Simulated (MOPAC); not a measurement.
**PM6-D3H4 run of MoClOF3 (SMILES [O]=[Mo]([F])([F])([F])[Cl])**

What is the adiabatic ionisation energy of MoClOF3 at PM6-D3H4? 

Program for the calculation: MOPAC 23.2.5.

### Step 1. The structure to begin with

MoClOF3 has 6 atoms, charge 0, and is taken as a singlet. As SMILES, `[O]=[Mo]([F])([F])([F])[Cl]`. All atoms were displaced at random from a relaxed shape. The run starts from this shape.

Bond lengths: O1–Mo2 1.649 Å, Mo2–F3 1.844 Å, Mo2–F4 1.853 Å, Mo2–F5 1.830 Å, Mo2–Cl6 2.253 Å. Angles: O1–Mo2–F3 103.0°, O1–Mo2–F4 107.2°, O1–Mo2–F5 104.1°, O1–Mo2–Cl6 107.0°, F3–Mo2–F4 83.8°, F3–Mo2–F5 152.6°, F3–Mo2–Cl6 87.8°, F4–Mo2–F5 84.3°, F4–Mo2–Cl6 145.8°, F5–Mo2–Cl6 88.3°.

### Step 2. A structure relaxation at PM6-D3H4

Input file input.mop:

```
GNORM=0.01 PRECISE DISP BONDS CYCLES=300 PM6-D3H4 AUX(PRECISION=6) T=10M THREADS=1
ClF3MoO optimise

O     -0.863384     0.020663    -1.497596
Mo    -0.015559    -0.039888    -0.084596
F     -1.274680    -0.625865     1.128515
F      0.652156    -1.759887     0.081663
F      1.696780     0.382003    -0.574689
Cl    -0.173540     1.997032     0.865764
```

On the command line:

```console
$ mopac input.mop
```

input.out:

```text
MOPAC v23.2.5
PM6-D3H4 CALCULATION RESULTS
[...]
 *  GNORM      - EXIT WHEN GRADIENT NORM DROPS BELOW 0.010
[...]
           Empirical Formula: O Mo F3 Cl  =     6 atoms
      MOLECULAR POINT GROUP   :   Cs
[...]
 CYCLE:     1 TIME:   0.016 TIME LEFT: 10.00M  GRAD.:    23.749 HEAT: -259.0184
[...]
 CYCLE:    33 TIME:   0.008 TIME LEFT: 10.00M  GRAD.:     0.004 HEAT: -260.0171
[...]
     SCF FIELD WAS ACHIEVED
[...]
                              SUM =       -260.01709 KCAL/MOL = FINAL HEAT OF FORMATION
          TOTAL ENERGY            =      -2157.03201 EV
          ELECTRONIC ENERGY       =      -5527.37849 EV
          CORE-CORE REPULSION     =       3370.34648 EV
          COSMO AREA              =        124.47 SQUARE ANGSTROMS
          COSMO VOLUME            =        117.05 CUBIC ANGSTROMS
          GRADIENT NORM           =          0.00405          =       0.00165 PER ATOM
          IONIZATION POTENTIAL    =         11.929734 EV
          HOMO LUMO ENERGIES (EV) =        -11.930 -2.390
          NO. OF FILLED LEVELS    =         20
          MOLECULAR WEIGHT        =        204.3876         POINT GROUP:  Cs
[...]
                             CARTESIAN COORDINATES
   1    O       -0.890442346     0.141474017    -1.487098858
   2   Mo       -0.016581883    -0.071988024    -0.091469996
   3    F       -1.266816780    -0.623409844     1.152218243
   4    F        0.680049216    -1.779105077     0.111476266
   5    F        1.710978921     0.388611077    -0.557608670
   6   Cl       -0.190249229     1.976113046     0.818340799
           Empirical Formula: O Mo F3 Cl  =     6 atoms
      MOLECULAR POINT GROUP   :   Cs
[...]
              NET ATOMIC CHARGES AND DIPOLE CONTRIBUTIONS
  ATOM NO.   TYPE          CHARGE      No. of ELECS.   s-Pop       p-Pop       d-Pop
    1          O          -0.299540        6.2995     1.70490     4.59464
    2         Mo           1.593432        4.4066     0.18116     0.47947     3.74594
    3          F          -0.393972        7.3940     1.92708     5.46689
    4          F          -0.412015        7.4120     1.92997     5.48204
    5          F          -0.393967        7.3940     1.92708     5.46688
    6         Cl          -0.093938        7.0939     1.98939     5.10129     0.00326
 DIPOLE           X         Y         Z       TOTAL
 POINT-CHG.    -0.946     2.319    -0.276     2.520
 HYBRID         0.875    -1.287     0.762     1.733
 SUM           -0.071     1.032     0.486     1.143
[...]
 * JOB ENDED NORMALLY *
[...]
```

It took 0.18 s on 1 thread of Intel Xeon Platinum 8375C at 2.90GHz (Ice Lake), shared host.

The path in brief:

```
step  energy from the first frame kept (eV)  largest force (eV/Å)
   0                                 0.0000                0.6849
   2                                -0.0183                0.2877
   4                                -0.0410                0.1848
   6                                -0.0427                0.0384
   8                                -0.0432                0.0416
  10                                -0.0433                0.0120
  12                                -0.0433                0.0086
  14                                -0.0433                0.0025
  16                                -0.0433                0.0038
  18                                -0.0433                0.0015
  20                                -0.0433                0.0015
  22                                -0.0433                0.0011
  24                                -0.0433                0.0011
  26                                -0.0433                0.0008
  28                                -0.0433                0.0008
  30                                -0.0433                0.0006
  32                                -0.0433                0.0001
```

After the run. Bond lengths: O1–Mo2 1.660 Å, Mo2–F3 1.848 Å, Mo2–F4 1.855 Å, Mo2–F5 1.848 Å, Mo2–Cl6 2.248 Å. Angles: O1–Mo2–F3 104.4°, O1–Mo2–F4 114.1°, O1–Mo2–F5 104.4°, O1–Mo2–Cl6 100.5°, F3–Mo2–F4 84.6°, F3–Mo2–F5 151.3°, F3–Mo2–Cl6 87.0°, F4–Mo2–F5 84.6°, F4–Mo2–Cl6 145.4°, F5–Mo2–Cl6 87.0°.

### Step 3. The doublet cation: a structure relaxation at PM6-D3H4

Input file job.mop:

```
DISP UHF DOUBLET CYCLES=300 CHARGE=1 GNORM=0.05 PM6-D3H4 THREADS=1 AUX(PRECISION=6)
ClF3MoO, PM6-D3H4

O     -0.890442 +1     0.141474 +1    -1.487099 +1
Mo    -0.016582 +1    -0.071988 +1    -0.091470 +1
F     -1.266817 +1    -0.623410 +1     1.152218 +1
F      0.680049 +1    -1.779105 +1     0.111476 +1
F      1.710979 +1     0.388611 +1    -0.557609 +1
Cl    -0.190249 +1     1.976113 +1     0.818341 +1
```

On the command line:

```console
$ mopac job.mop
```

job.out:

```text
MOPAC v23.2.5
PM6-D3H4 CALCULATION RESULTS
[...]
 *  GNORM      - EXIT WHEN GRADIENT NORM DROPS BELOW 0.050
[...]
           Empirical Formula: O Mo F3 Cl  =     6 atoms
      MOLECULAR POINT GROUP   :   Cs
[...]
 CYCLE:     1 TIME:   0.008 TIME LEFT:  2.00D  GRAD.:   105.834 HEAT:  4.950996
[...]
 CYCLE:    45 TIME:   0.008 TIME LEFT:  2.00D  GRAD.:     0.036 HEAT: -8.427653
[...]
     SCF FIELD WAS ACHIEVED
[...]
                              SUM =         -8.42766 KCAL/MOL = FINAL HEAT OF FORMATION
          TOTAL ENERGY            =      -2146.12191 EV
          ELECTRONIC ENERGY       =      -5482.02489 EV
          CORE-CORE REPULSION     =       3335.90298 EV
          COSMO AREA              =        125.54 SQUARE ANGSTROMS
          COSMO VOLUME            =        118.79 CUBIC ANGSTROMS
          GRADIENT NORM           =          0.03575          =       0.01459 PER ATOM
          IONIZATION POTENTIAL    =         17.009003 EV
          ALPHA SOMO LUMO (EV)    =        -17.733 -7.753
          BETA  SOMO LUMO (EV)    =        -17.009 -9.799
          NO. OF ALPHA ELECTRONS  =         20
          NO. OF BETA  ELECTRONS  =         19
          MOLECULAR WEIGHT        =        204.3876         POINT GROUP:  Cs
[...]
                             CARTESIAN COORDINATES
   1    O       -0.819245868     0.162284062    -1.385330788
   2   Mo        0.065349338    -0.253992594    -0.058260773
   3    F       -1.119496559    -0.421371248     1.326438230
   4    F        0.506854681    -1.979412795    -0.305422556
   5    F        1.706158578     0.532305012    -0.255520836
   6   Cl       -0.350387003     2.155079762     0.651855206
           Empirical Formula: O Mo F3 Cl  =     6 atoms
      MOLECULAR POINT GROUP   :   Cs
[...]
              NET ATOMIC CHARGES AND DIPOLE CONTRIBUTIONS
  ATOM NO.   TYPE          CHARGE      No. of ELECS.   s-Pop       p-Pop       d-Pop
    1          O          -0.129291        6.1293     1.71153     4.41776
    2         Mo           1.609760        4.3902     0.17027     0.44465     3.77532
    3          F          -0.309518        7.3095     1.92627     5.38325
    4          F          -0.270499        7.2705     1.92559     5.34490
    5          F          -0.309700        7.3097     1.92627     5.38343
    6         Cl           0.409248        6.5908     1.99390     4.59312     0.00374
 DIPOLE           X         Y         Z       TOTAL
 POINT-CHG.    -1.243     4.128     0.263     4.319
 HYBRID         1.019    -1.415     0.963     1.992
 SUM           -0.223     2.713     1.227     2.986
[...]
                    (S**2)  =    0.760775
[...]
 * JOB ENDED NORMALLY *
[...]
```

Run time: 0.26 s. Hardware: 1 thread of Intel Xeon Platinum 8375C at 2.90GHz (Ice Lake), shared host.

Step by step:

| step | energy from the first frame kept (eV) | largest force (eV/Å) |
| --- | --- | --- |
| 0 | 0.0000 | 3.8838 |
| 2 | -0.2897 | 1.7576 |
| 4 | -0.3947 | 0.3688 |
| 6 | -0.4885 | 0.6886 |
| 8 | -0.5286 | 0.2786 |
| 10 | -0.5540 | 0.3668 |
| 12 | -0.5599 | 0.1332 |
| 14 | -0.5685 | 0.2428 |
| 16 | -0.5762 | 0.1118 |
| 18 | -0.5778 | 0.0733 |
| 20 | -0.5787 | 0.0590 |
| 22 | -0.5794 | 0.0288 |
| 24 | -0.5799 | 0.0579 |
| 26 | -0.5801 | 0.0111 |
| 28 | -0.5801 | 0.0245 |
| 30 | -0.5801 | 0.0038 |
| 32 | -0.5801 | 0.0040 |
| 34 | -0.5801 | 0.0035 |
| 36 | -0.5801 | 0.0020 |
| 38 | -0.5801 | 0.0023 |
| 40 | -0.5801 | 0.0014 |
| 42 | -0.5802 | 0.0029 |
| 44 | -0.5802 | 0.0008 |

After the run. Bond lengths: O1–Mo2 1.648 Å, Mo2–F3 1.830 Å, Mo2–F4 1.798 Å, Mo2–F5 1.830 Å, Mo2–Cl6 2.546 Å. Angles: O1–Mo2–F3 106.5°, O1–Mo2–F4 105.3°, O1–Mo2–F5 106.6°, O1–Mo2–Cl6 84.1°, F3–Mo2–F4 100.1°, F3–Mo2–F5 134.5°, F3–Mo2–Cl6 76.7°, F4–Mo2–F5 100.2°, F4–Mo2–Cl6 170.6°, F5–Mo2–Cl6 76.7°.

### Step 4. Results

Level: PM6-D3H4.

| quantity | value |
| --- | --- |
| run 1, PM6-D3H4: total energy at the end | -79.26946 Eh |
| run 1, PM6-D3H4: dipole moment | 1.14 D |
| run 1, PM6-D3H4: HOMO energy | -11.93 eV |
| run 1, PM6-D3H4: LUMO energy | -2.39 eV |
| run 1, PM6-D3H4: HOMO–LUMO gap | 9.54 eV |
| run 1, PM6-D3H4: dispersion energy | -1.29 kJ/mol |
| run 1, PM6-D3H4: heat of formation | -260.0 kcal/mol |
| doublet cation: total energy at the end | -78.86853 Eh |
| doublet cation: HOMO energy (over α and β) | -17.01 eV |
| doublet cation: LUMO energy (over α and β) | -9.80 eV |
| doublet cation: dispersion energy | -1.30 kJ/mol |
| doublet cation: heat of formation | -8.4 kcal/mol |
| doublet cation: ⟨S²⟩ | 0.761 |
| adiabatic ionisation energy (to the doublet cation, no zero-point term) | 10.910 eV |

In words: The adiabatic ionisation energy (to the doublet cation, no zero-point term) is 10.91 eV (1053 kJ/mol). The optimisation (run 1, PM6-D3H4) took 32 steps and changed the energy by -0.043 eV. The optimisation (doublet cation) took 44 steps and changed the energy by -0.580 eV.
